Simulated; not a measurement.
# Sc2Be17: a trial structure relaxed

Where does Sc2Be17 go from the start given, structure listed in a database for this formula (P6_3/mmc, No. 194)?

Computed with an electronic-structure code (DFT PBE, scalar-relativistic, plane waves, PAW, unless a step's input says otherwise).

Symmetry: P6_3/mmc, No. 194, hexagonal system. Conventional cell: a = 7.528 Å, b = 7.528 Å, c = 7.334 Å, α = 90.00°, β = 90.00°, γ = 120.00°. Sc (site symmetry -6m2) has 18 Be at 2.69 to 2.89 Å as nearest neighbours. Sc (site symmetry -6m2) is surrounded by 20 Be at 2.61 to 2.84 Å. Around Be (site symmetry m) lie 9 Be at 2.17 to 2.37 Å. Around Be (site symmetry 3m) lie 13 Be at 2.12 to 2.41 Å. Around Be (site symmetry m) lie 10 Be at 2.15 to 2.41 Å. Around Be (site symmetry 2/m) lie 10 Be at 2.16 to 2.31 Å.

Coordinates:

```cif
data_structure
_symmetry_space_group_name_H-M 'P6_3/mmc'
_symmetry_Int_Tables_number 194
_cell_length_a 7.5284
_cell_length_b 7.5284
_cell_length_c 7.3336
_cell_angle_alpha 90.000
_cell_angle_beta 90.000
_cell_angle_gamma 120.000
_cell_volume 359.96
loop_
_atom_site_label
_atom_site_type_symbol
_atom_site_symmetry_multiplicity
_atom_site_Wyckoff_symbol
_atom_site_fract_x
_atom_site_fract_y
_atom_site_fract_z
_atom_site_occupancy
Sc1 Sc 2 b 0.00000 0.00000 0.25000 1
Sc2 Sc 2 c 0.33333 0.66667 0.25000 1
Be1 Be 12 k 0.16577 0.33154 0.01192 1
Be2 Be 4 f 0.33333 0.66667 0.60565 1
Be3 Be 12 j 0.95359 0.33148 0.25000 1
Be4 Be 6 g 0.50000 0.00000 0.00000 1
```

The structure above is the start of the run; the results belong to its end.

Formation energies count from the elements, computed with the same settings in runs not shown here.

```
                          quantity                                                                       value
                              cell  a = 7.514 Å, b = 7.514 Å, c = 7.326 Å, α = 90.00°, β = 90.00°, γ = 120.00°
                       space group                                                          P6_3/mmc (No. 194)
                            volume                                                                9.43 Å³/atom
                   gap on the mesh                                                                none (metal)
formation energy from the elements                                                              -0.172 eV/atom
```

The space group stayed P6_3/mmc, and from the first guess the volume went from 9.47 to 9.43 Å³/atom. With -0.17 eV/atom it lies under the elements, which doesn't yet make it stable against other compounds of them.

Q: Write the input and the launch command of the relaxation that these results rest on.

A: The one used for the relaxation. It is one of several that fit.

Input file input.yaml:

```yaml
crystal:
  lattice:
    - [7.5283946048, 0.0, 0.0]
    - [-3.7641973024, 6.5197809774, 0.0]
    - [0.0, 0.0, 7.33355428]
  atoms:
    - { symbol: Sc, position: [0.0, 0.0, 0.25] }
    - { symbol: Sc, position: [0.0, 0.0, 0.75] }
    - { symbol: Sc, position: [0.33333333, 0.66666667, 0.25] }
    - { symbol: Sc, position: [0.66666667, 0.33333333, 0.75] }
    - { symbol: Be, position: [0.16577183, 0.33154366, 0.01192155] }
    - { symbol: Be, position: [0.83422817, 0.66845634, 0.98807845] }
    - { symbol: Be, position: [0.66845634, 0.83422817, 0.01192155] }
    - { symbol: Be, position: [0.83422817, 0.66845634, 0.51192155] }
    - { symbol: Be, position: [0.33154366, 0.16577183, 0.98807845] }
    - { symbol: Be, position: [0.16577183, 0.33154366, 0.48807845] }
    - { symbol: Be, position: [0.16577183, 0.83422817, 0.01192155] }
    - { symbol: Be, position: [0.33154366, 0.16577183, 0.51192155] }
    - { symbol: Be, position: [0.83422817, 0.16577183, 0.98807845] }
    - { symbol: Be, position: [0.66845634, 0.83422817, 0.48807845] }
    - { symbol: Be, position: [0.83422817, 0.16577183, 0.51192155] }
    - { symbol: Be, position: [0.16577183, 0.83422817, 0.48807845] }
    - { symbol: Be, position: [0.33333333, 0.66666667, 0.6056546] }
    - { symbol: Be, position: [0.66666667, 0.33333333, 0.3943454] }
    - { symbol: Be, position: [0.66666667, 0.33333333, 0.1056546] }
    - { symbol: Be, position: [0.33333333, 0.66666667, 0.8943454] }
    - { symbol: Be, position: [0.95358702, 0.33147928, 0.25] }
    - { symbol: Be, position: [0.04641298, 0.66852072, 0.75] }
    - { symbol: Be, position: [0.66852072, 0.62210774, 0.25] }
    - { symbol: Be, position: [0.33147928, 0.95358702, 0.75] }
    - { symbol: Be, position: [0.33147928, 0.37789226, 0.75] }
    - { symbol: Be, position: [0.66852072, 0.04641298, 0.25] }
    - { symbol: Be, position: [0.37789226, 0.04641298, 0.25] }
    - { symbol: Be, position: [0.62210774, 0.66852072, 0.75] }
    - { symbol: Be, position: [0.62210774, 0.95358702, 0.75] }
    - { symbol: Be, position: [0.37789226, 0.33147928, 0.25] }
    - { symbol: Be, position: [0.04641298, 0.37789226, 0.75] }
    - { symbol: Be, position: [0.95358702, 0.62210774, 0.25] }
    - { symbol: Be, position: [0.5, 0.0, 0.0] }
    - { symbol: Be, position: [0.0, 0.5, 0.0] }
    - { symbol: Be, position: [0.5, 0.0, 0.5] }
    - { symbol: Be, position: [0.5, 0.5, 0.0] }
    - { symbol: Be, position: [0.0, 0.5, 0.5] }
    - { symbol: Be, position: [0.5, 0.5, 0.5] }
basis:
  ecutwfc: 420
kpoints:
  mp_grid: { grid: [6, 6, 6] }
hamiltonian:
  xc: pbe
scf:
  occupations: { method: gaussian, width: 0.1 }
output:
  forces: true
  stress: true
  eigenvalues: true
relax:
  adjacent_minimum: "off"
  f_tol: 0.01
  max_steps: 80
  cell: { stress_tol: 0.05 }
```

Run with:

```bash
dft run input.yaml --threads 1 --pin off --max-ram 2560MiB --backend cpu --events-out ev --progress --plain --runs-dir out
```

Wall-clock times with 38 atoms in the input: PBE single point, 33 s; PBE cell relaxation, 7.9 min. They ran on one thread of Arm Neoverse V1. The times give a sense of scale, and aren't a controlled comparison. The hosts were shared, so the times are rough. The program was a development build.
